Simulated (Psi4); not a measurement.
# CH2F3Si (SMILES [CH2][Si](F)(F)F) at UB3LYP/6-31G(d) (spherical functions)

Aim: the vertical ionisation energy of CH2F3Si at UB3LYP/6-31G* (spherical functions), from 2 runs. 

The calculation is run with Psi4 1.11.

**1. The system as given**

CH2F3Si: 7 atoms, total charge 0, spin state doublet. SMILES: `[CH2][Si](F)(F)F`. Geometry: relaxed at PBE0-D4/def2-TZVP.

Bond lengths: C1–Si2 1.812 Å, Si2–F3 1.577 Å, Si2–F4 1.578 Å, Si2–F5 1.577 Å, C1–H6 1.084 Å, C1–H7 1.084 Å. Angles: C1–Si2–F3 111.1°, C1–Si2–F4 112.7°, C1–Si2–F5 111.2°, F3–Si2–F4 106.8°, F3–Si2–F5 108.2°, F4–Si2–F5 106.7°, Si2–C1–H6 122.2°, Si2–C1–H7 122.2°, H6–C1–H7 115.6°.

**2. The energy at UB3LYP/6-31G(d) (spherical functions)**

Input file calc.py:

```python
import psi4

psi4.set_memory('2200 MB')
psi4.set_num_threads(1)
psi4.set_output_file('psi4.out', False)

geom = psi4.geometry("""
0 2
C     -1.30731253     0.75910298     1.44280590
Si     0.83695970    -0.49302955    -0.91368258
F      0.01776343     0.33731611    -3.65510827
F      0.93617032    -3.47331662    -0.90914724
F      3.62241601     0.45599091    -0.44710920
H     -3.27130489     1.16444924     1.02460950
H     -0.71885182     1.12079656     3.37146038
units au
symmetry c1
no_reorient
no_com
""")

psi4.set_options({
    'reference': 'uks',
    'puream': True,
    'e_convergence': 1e-09,
    'd_convergence': 1e-08,
    'scf_type': 'pk',
    'dft_radial_points': 99,
    'dft_spherical_points': 590,
    'maxiter': 100,
})

e, wfn = psi4.energy("b3lyp/6-31G*", return_wfn=True)
psi4.oeprop(wfn, "DIPOLE", "MULLIKEN_CHARGES", "MAYER_INDICES")
print('E =', round(e, 9))
for k, v in sorted(psi4.core.scalar_variables().items()):
    print(f'{k:45s} {v:18.10f}')
```

The run is started by

```
$ python calc.py
```

psi4.out:

```text
[...]
  Running in c1 symmetry.
[...]
  Nuclear repulsion =  252.903389428086911
[...]
  Multiplicity = 2
[...]
  Nalpha       = 25
  Nbeta        = 24
[...]
    Number of basis functions: 78
[...]
   @UKS iter   1:  -628.27799909594194   -5.07804e-01   8.80885e-03 DIIS/ADIIS
[...]
   @UKS iter  13:  -628.45838742555406   -3.41061e-13   1.48719e-09 DIIS
[...]
   @S^2 Observed:                7.530630603E-01
[...]
    Orbital Energies [Eh]
    ---------------------
    Alpha Occupied:
       1A    -66.230626     2A    -24.700742     3A    -24.700659
       4A    -24.699771     5A    -10.218817     6A     -5.376078
       7A     -3.736493     8A     -3.736287     9A     -3.732838
      10A     -1.220954    11A     -1.193225    12A     -1.191935
      13A     -0.722392    14A     -0.575665    15A     -0.509688
      16A     -0.507335    17A     -0.487103    18A     -0.459374
      19A     -0.453094    20A     -0.452042    21A     -0.430129
      22A     -0.423348    23A     -0.412244    24A     -0.391834
      25A     -0.275977
    Alpha Virtual:
[...]
  @UKS Final Energy:  -628.45838742555406
   => Energetics <=
    Nuclear Repulsion Energy =            252.9033894280869106
    One-Electron Energy =               -1375.4969100108855855
    Two-Electron Energy =                 541.5316405164644493
    DFT Exchange-Correlation Energy =     -47.3965073592198252
    Empirical Dispersion Energy =           0.0000000000000000
    VV10 Nonlocal Energy =                  0.0000000000000000
    Total Energy =                       -628.4583874255540650
[...]
 Multipole Moments:
 ------------------------------------------------------------------------------------
     Multipole            Electronic (a.u.)      Nuclear  (a.u.)        Total (a.u.)
 ------------------------------------------------------------------------------------
 L = 1.  Multiply by 2.5417464519 to convert [e a0] to [Debye]
 Dipole X            :        -41.6446062           41.0705517           -0.5740545
 Dipole Y            :         24.5070789          -24.1826364            0.3244425
 Dipole Z            :         45.4716010          -44.8409332            0.6306677
 Magnitude           :                                                    0.9124381
[...]
  Mulliken Charges: (a.u.)
   Center  Symbol    Alpha    Beta     Spin     Total
       1     C     3.78360  2.73230  1.05130 -0.51590
       2    SI     6.38566  6.36557  0.02008  1.24877
       3     F     4.69075  4.68573  0.00502 -0.37647
       4     F     4.69228  4.68054  0.01175 -0.37282
       5     F     4.69087  4.68524  0.00563 -0.37611
       6     H     0.37826  0.42517 -0.04691  0.19657
       7     H     0.37859  0.42546 -0.04687  0.19595
   Total alpha = 25.00000, Total beta = 24.00000, Total charge =  0.00000
  Mayer Bond Indices:
[...]
```

Standard output:

```text
E = -628.458387426
CURRENT ENERGY                                   -628.4583874256
CURRENT REFERENCE ENERGY                         -628.4583874256
DD SOLVATION ENERGY                                 0.0000000000
DFT FUNCTIONAL TOTAL ENERGY                      -628.4583874256
DFT TOTAL ENERGY                                 -628.4583874256
DFT VV10 ENERGY                                     0.0000000000
DFT XC ENERGY                                     -47.3965073592
GRID ELECTRONS ALPHA                               25.0000005760
GRID ELECTRONS BETA                                24.0000005920
GRID ELECTRONS TOTAL                               49.0000011680
NUCLEAR REPULSION ENERGY                          252.9033894281
ONE-ELECTRON ENERGY                             -1375.4969100109
PCM POLARIZATION ENERGY                             0.0000000000
PE ENERGY                                           0.0000000000
SCF ITERATION ENERGY                             -628.4583874256
SCF ITERATIONS                                     13.0000000000
SCF TOTAL ENERGY                                 -628.4583874256
TWO-ELECTRON ENERGY                               541.5316405165
XC GRID RADIAL POINTS                              99.0000000000
XC GRID SPHERICAL POINTS                          590.0000000000
XC GRID TOTAL POINTS                           390940.0000000000
```

Wall time 16 s (1 thread of Intel Xeon 6975P-C (Granite Rapids), shared host); peak memory 0.99 GiB.

**3. The singlet cation: energy and forces at B3LYP/6-31G(d) (spherical functions)**

Input file input.json:

```json
{
  "schema_name": "qcschema_input",
  "schema_version": 1,
  "molecule": {
    "schema_name": "qcschema_molecule",
    "schema_version": 2,
    "symbols": ["C", "Si", "F", "F", "F", "H", "H"],
    "geometry": [-1.30731253, 0.75910298, 1.4428059, 0.8369597, -0.49302955, -0.91368258, 0.01776343, 0.33731611, -3.65510827, 0.93617032, -3.47331662, -0.90914724, 3.62241601, 0.45599091, -0.4471092, -3.27130489, 1.16444924, 1.0246095, -0.71885182, 1.12079656, 3.37146038],
    "molecular_charge": 1,
    "molecular_multiplicity": 1,
    "fix_symmetry": "c1",
    "fix_com": true,
    "fix_orientation": true
  },
  "driver": "gradient",
  "model": {
    "method": "b3lyp",
    "basis": "6-31G*"
  },
  "keywords": {
    "reference": "rks",
    "puream": true,
    "e_convergence": 1e-09,
    "d_convergence": 1e-08,
    "scf_type": "pk",
    "dft_radial_points": 99,
    "dft_spherical_points": 590,
    "scf_properties": ["MAYER_INDICES", "DIPOLE", "WIBERG_LOWDIN_INDICES"]
  }
}
```

The run is started by

```
$ psi4 --qcschema input.json -n 1 --memory 2200MB
```

stdout:

```text
[...]
  Running in c1 symmetry.
[...]
  Nuclear repulsion =  252.903389428086911
[...]
  Multiplicity = 1
[...]
  Nalpha       = 24
  Nbeta        = 24
[...]
    Number of basis functions: 78
[...]
   @RKS iter   1:  -627.95133227439931   -1.81137e-01   7.50476e-03 ADIIS/DIIS
[...]
   @RKS iter  12:  -628.06808380586551   -3.06954e-12   5.75325e-09 DIIS
[...]
    Orbital Energies [Eh]
    ---------------------
    Doubly Occupied:
       1A    -66.482039     2A    -24.929901     3A    -24.919171
       4A    -24.917956     5A    -10.619207     6A     -5.627149
       7A     -3.986752     8A     -3.986407     9A     -3.985964
      10A     -1.438084    11A     -1.410188    12A     -1.405617
      13A     -1.045655    14A     -0.816747    15A     -0.789459
      16A     -0.738499    17A     -0.722157    18A     -0.715430
      19A     -0.665853    20A     -0.663555    21A     -0.655017
      22A     -0.644708    23A     -0.638054    24A     -0.622609
[...]
  @RKS Final Energy:  -628.06808380586551
   => Energetics <=
    Nuclear Repulsion Energy =            252.9033894280869106
    One-Electron Energy =               -1363.3946758757733733
    Two-Electron Energy =                 529.5092938953853263
    DFT Exchange-Correlation Energy =     -47.0860912535644545
    Empirical Dispersion Energy =           0.0000000000000000
    VV10 Nonlocal Energy =                  0.0000000000000000
    Total Energy =                       -628.0680838058655127
[...]
 Multipole Moments:
 ------------------------------------------------------------------------------------
     Multipole            Electronic (a.u.)      Nuclear  (a.u.)        Total (a.u.)
 ------------------------------------------------------------------------------------
 L = 1.  Multiply by 2.5417464519 to convert [e a0] to [Debye]
 Dipole X            :        -42.3537688           41.0705517           -1.2832171
 Dipole Y            :         24.8665805          -24.1826364            0.6839440
 Dipole Z            :         46.2660999          -44.8409332            1.4251667
 Magnitude           :                                                    2.0360564
[...]
  -Total Gradient:
     Atom            X                  Y                   Z
    ------   -----------------  -----------------  -----------------
       1        0.022598657651    -0.007706601479    -0.025548307961
       2       -0.064100258754     0.032639325944     0.071378253208
       3        0.010545439798    -0.008183771581    -0.009559728966
       4        0.014163579155    -0.001890607719    -0.015597331064
       5        0.008595045244    -0.008687272631    -0.011646427726
       6        0.009479316805    -0.003206701991     0.000428355285
       7       -0.001243808011    -0.003023663808    -0.009411475060
[...]
```

The result, in JSON:

```text
{
 "driver": "gradient",
 "model": {
  "method": "b3lyp",
  "basis": "6-31G*"
 },
 "success": true,
 "return_result": [0.02259865765085185, -0.007706601479374526, -0.025548307960946003, -0.06410025875426627, 0.03263932594378838, 0.07137825320819777, 0.010545439798373774, -0.008183771581437592, -0.009559728965844283, 0.014163579155179726, -0.0018906077188906578, -0.015597331064330162, 0.008595045243802057, -0.008687272631263246, -0.011646427726343118, 0.009479316805113602, -0.0032067019912903408, 0.00042835528470102496, -0.0012438080113059413, -0.003023663807697828, -0.009411475060025765],
 "properties": {
  "calcinfo_nbasis": 78,
  "calcinfo_nmo": 78,
  "calcinfo_nalpha": 24,
  "calcinfo_nbeta": 24,
  "calcinfo_natom": 7,
  "nuclear_repulsion_energy": 252.9033894280869,
  "return_energy": -628.0680838058655,
  "return_gradient": [0.02259865765085185, -0.007706601479374526, -0.025548307960946003, -0.06410025875426627, 0.03263932594378838, 0.07137825320819777, 0.010545439798373774, -0.008183771581437592, -0.009559728965844283, 0.014163579155179726, -0.0018906077188906578, -0.015597331064330162, 0.008595045243802057, -0.008687272631263246, -0.011646427726343118, 0.009479316805113602, -0.0032067019912903408, 0.00042835528470102496, -0.0012438080113059413, -0.003023663807697828, -0.009411475060025765],
  "scf_one_electron_energy": -1363.3946758757734,
  "scf_two_electron_energy": 529.5092938953853,
  "scf_xc_energy": -47.086091253564454,
  "scf_dipole_moment": [-1.283217083358032, 0.6839440453325984, 1.42516669729509],
  "scf_total_energy": -628.0680838058655,
  "scf_total_gradient": [0.02259865765085185, -0.007706601479374526, -0.025548307960946003, -0.06410025875426627, 0.03263932594378838, 0.07137825320819777, 0.010545439798373774, -0.008183771581437592, -0.009559728965844283, 0.014163579155179726, -0.0018906077188906578, -0.015597331064330162, 0.008595045243802057, -0.008687272631263246, -0.011646427726343118, 0.009479316805113602, -0.0032067019912903408, 0.00042835528470102496, -0.0012438080113059413, -0.003023663807697828, -0.009411475060025765],
  "scf_iterations": 12
 }
}
```

Wall time 12 s (1 thread of Intel Xeon 6975P-C (Granite Rapids), shared host); peak memory 0.99 GiB.

**4. Summary of results**

Level: UB3LYP/6-31G* (spherical functions).

```
                                           quantity          value
                      doublet CH2F3Si: total energy  -628.45839 Eh
                     doublet CH2F3Si: dipole moment         2.32 D
doublet CH2F3Si: HOMO energy (highest over α and β)       -7.51 eV
 doublet CH2F3Si: LUMO energy (lowest over α and β)       -3.23 eV
                              doublet CH2F3Si: ⟨S²⟩          0.753
                       singlet cation: total energy  -628.06808 Eh
                        singlet cation: HOMO energy      -16.94 eV
                        singlet cation: LUMO energy      -13.53 eV
                      singlet cation: HOMO–LUMO gap        3.41 eV
           singlet cation: largest force on an atom     5.211 eV/Å
 vertical ionisation energy (to the singlet cation)      10.621 eV
```

Removing an electron at fixed nuclei costs 10.62 eV (1025 kJ/mol). Only the singlet of the ionised species was computed; a triplet could lie lower.
